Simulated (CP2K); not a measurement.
# SiNH5Se+ (SMILES [NH2+][SiH2][SeH]) at IPEA1-xTB

Wanted: energy and gradient of SiNH5Se+. The job is set up through an ASE script.

Program for the calculation: CP2K 2026.2.

4 further runs of the same task are left out: 3 that didn't finish, 1 set aside as unsound or not needed.

## 1. The structure to begin with

SiNH5Se+: 8 atoms, total charge +1, spin state doublet. SMILES: `[NH2+][SiH2][SeH]`. Geometry: a GFN2-xTB relaxation, a rough one for these elements and not checked as a minimum. This is one conformer, not always the lowest.

Bond lengths: N1–Si2 1.690 Å, Si2–Se3 2.602 Å, N1–H4 1.011 Å, N1–H5 1.011 Å, Si2–H6 1.452 Å, Si2–H7 1.452 Å, Se3–H8 1.450 Å. Angles: N1–Si2–Se3 104.4°, N1–Si2–H6 112.8°, N1–Si2–H7 114.7°, Se3–Si2–H6 97.4°, Se3–Si2–H7 96.1°, Si2–N1–H4 124.2°, Si2–N1–H5 124.3°, Si2–Se3–H8 97.0°, H6–Si2–H7 125.1°, H4–N1–H5 111.0°.

## 2. Energy and forces at IPEA1-xTB

The input, molecule.xyz:

```xyz
8

N     -0.876260     0.357030    -0.792440
Si     0.560870     0.643760     0.049190
Se     1.145560    -1.649270     1.132110
H     -0.918800     0.017130    -1.744090
H     -1.793540     0.624830    -0.462260
H      0.353190     1.385190     1.280410
H      1.745760     0.728080    -0.785180
H     -0.216790    -2.106740     1.322270
```

The input, job.py:

```python
import numpy as np
from ase.io import read
from ase.calculators.cp2k import CP2K

atoms = read("molecule.xyz")
atoms.set_cell([19.5, 19.5, 19.1])
atoms.center()
inp = """
&FORCE_EVAL
  METHOD QS
  &DFT
    CHARGE 1
    MULTIPLICITY 2
    LSD T
    &QS
      METHOD XTB
      EPS_DEFAULT 1.0E-10
      &XTB
        GFN_TYPE TBLITE
        &TBLITE
          METHOD IPEA1
        &END TBLITE
        CHECK_ATOMIC_CHARGES F
      &END XTB
    &END QS
    &POISSON
      PERIODIC NONE
      POISSON_SOLVER ANALYTIC
    &END POISSON
    ! SCF settings
    &SCF
      SCF_GUESS ATOMIC
      EPS_SCF 1.0E-07
      MAX_SCF 150
      ADDED_MOS 4
      &DIAGONALIZATION
        ALGORITHM STANDARD
      &END DIAGONALIZATION
      &MIXING
        METHOD DIRECT_P_MIXING
        ALPHA 0.4
      &END MIXING
      &SMEAR ON
        METHOD FERMI_DIRAC
        ELECTRONIC_TEMPERATURE [K] 300
      &END SMEAR
    &END SCF
    ! extra output
    &PRINT
      &MOMENTS
        PERIODIC F
        REFERENCE COM
        MAX_MOMENT 1
      &END MOMENTS
      &MO ON
        ENERGIES T
        OCCUPATION_NUMBERS T
        NDIGITS 6
        &EACH
          QS_SCF 0
        &END EACH
        ADD_LAST NUMERIC
      &END MO
      &HIRSHFELD OFF
      &END HIRSHFELD
    &END PRINT
  &END DFT
  ! atoms, cell and kinds
  &SUBSYS
  &END SUBSYS
&END FORCE_EVAL
"""
calculator = CP2K(command="cp2k.psmp -s", label="gas", inp=inp, basis_set=None, basis_set_file=None, potential_file=None, pseudo_potential=None, xc=None, cutoff=None, max_scf=None, charge=None, uks=False,
            force_eval_method=None, print_level="LOW", poisson_solver=None, stress_tensor=False)
atoms.calc = calculator
print("E / eV:", round(atoms.get_potential_energy(), 6))
forces = atoms.get_forces()
print(np.array2string(forces, precision=5, suppress_small=True))
print("largest force / (eV/A): %.4f" % np.linalg.norm(forces, axis=1).max())
```

Started as:

```sh
OMP_NUM_THREADS=1 python job.py
```

The log of the run:

```text
E / eV: -316.254058
[[ 1.11993  0.37674  0.43936]
 [ 0.80626 -1.45665  1.27356]
 [-1.0471   1.14443 -0.70981]
 [-0.41097 -0.20821 -0.39857]
 [-0.58695 -0.04785 -0.15436]
 [ 0.1244  -0.19806 -0.78271]
 [-0.70278  0.0903   0.396  ]
 [ 0.69722  0.2993  -0.06347]]
largest force / (eV/A): 2.0961
```

gas.out:

```text
CP2K| version string:                                       CP2K version 2026.2
 CP2K| Input file name                                                   gas.inp

 GLOBAL| Basis set file name                                           BASIS_SET
 GLOBAL| Potential file name                                           POTENTIAL
 GLOBAL| Coordinate file name                                      __STD_INPUT__
 GLOBAL| Method name                                                        CP2K
 GLOBAL| Project name                                                        gas
 GLOBAL| Run type                                                   ENERGY_FORCE
 GLOBAL| FFT library                                                       FFTW3
 GLOBAL| Diagonalization library                                       ScaLAPACK
 GLOBAL| Global print level                                                  LOW
 GLOBAL| Total number of message passing processes                             1
 GLOBAL| Number of threads for this process                                    1
 GLOBAL| CPU model name                          Intel(R) Xeon(R) Platinum 8488C

 GENERATE|  Preliminary Number of Bonds generated:                             0
 GENERATE|  Achieved consistency in connectivity generation.

[... 3 lines left out ...]
 *** WARNING in qs_kind_types.F:2330 :: Information provided in the input ***
[... 5 lines left out ...]
 *** WARNING in qs_kind_types.F:2330 :: Information provided in the input ***
[... 89 lines left out ...]
  *** SCF run converged in    19 steps ***
[... 2 lines left out ...]
  Repulsive potential energy:                                   0.11562176753232
[... 1 line left out ...]
  Self-consistent dispersion energy:                            0.00000000000000
[... 2 lines left out ...]
  Electronic entropic energy:                                  -0.00006215940778
[... 2 lines left out ...]
  Total energy:                                               -11.62212329384158
[... 2 lines left out ...]
 TB_DIPOLE| Dipole type                                             non-periodic
[... 1 line left out ...]
 TB_DIPOLE| Moment [a.u.]          -1.21243742       0.87013847      -0.81675113
[... 1 line left out ...]
 TB_DIPOLE| Derivative [a.u.]       0.00000000       0.00000000       0.00000000
[... 49 lines left out ...]
 -------------------------------------------------------------------------------
```

Wall time 1.4 s (1 thread of Intel Xeon Platinum 8488C (Sapphire Rapids), shared host); peak memory 0.19 GiB.

## 3. Summary of results

At IPEA1-xTB:

| quantity | value |
| --- | --- |
| total energy | -11.62212 Eh |
| HOMO energy (highest over α and β) | -16.05 eV |
| LUMO energy (lowest over α and β) | -15.78 eV |
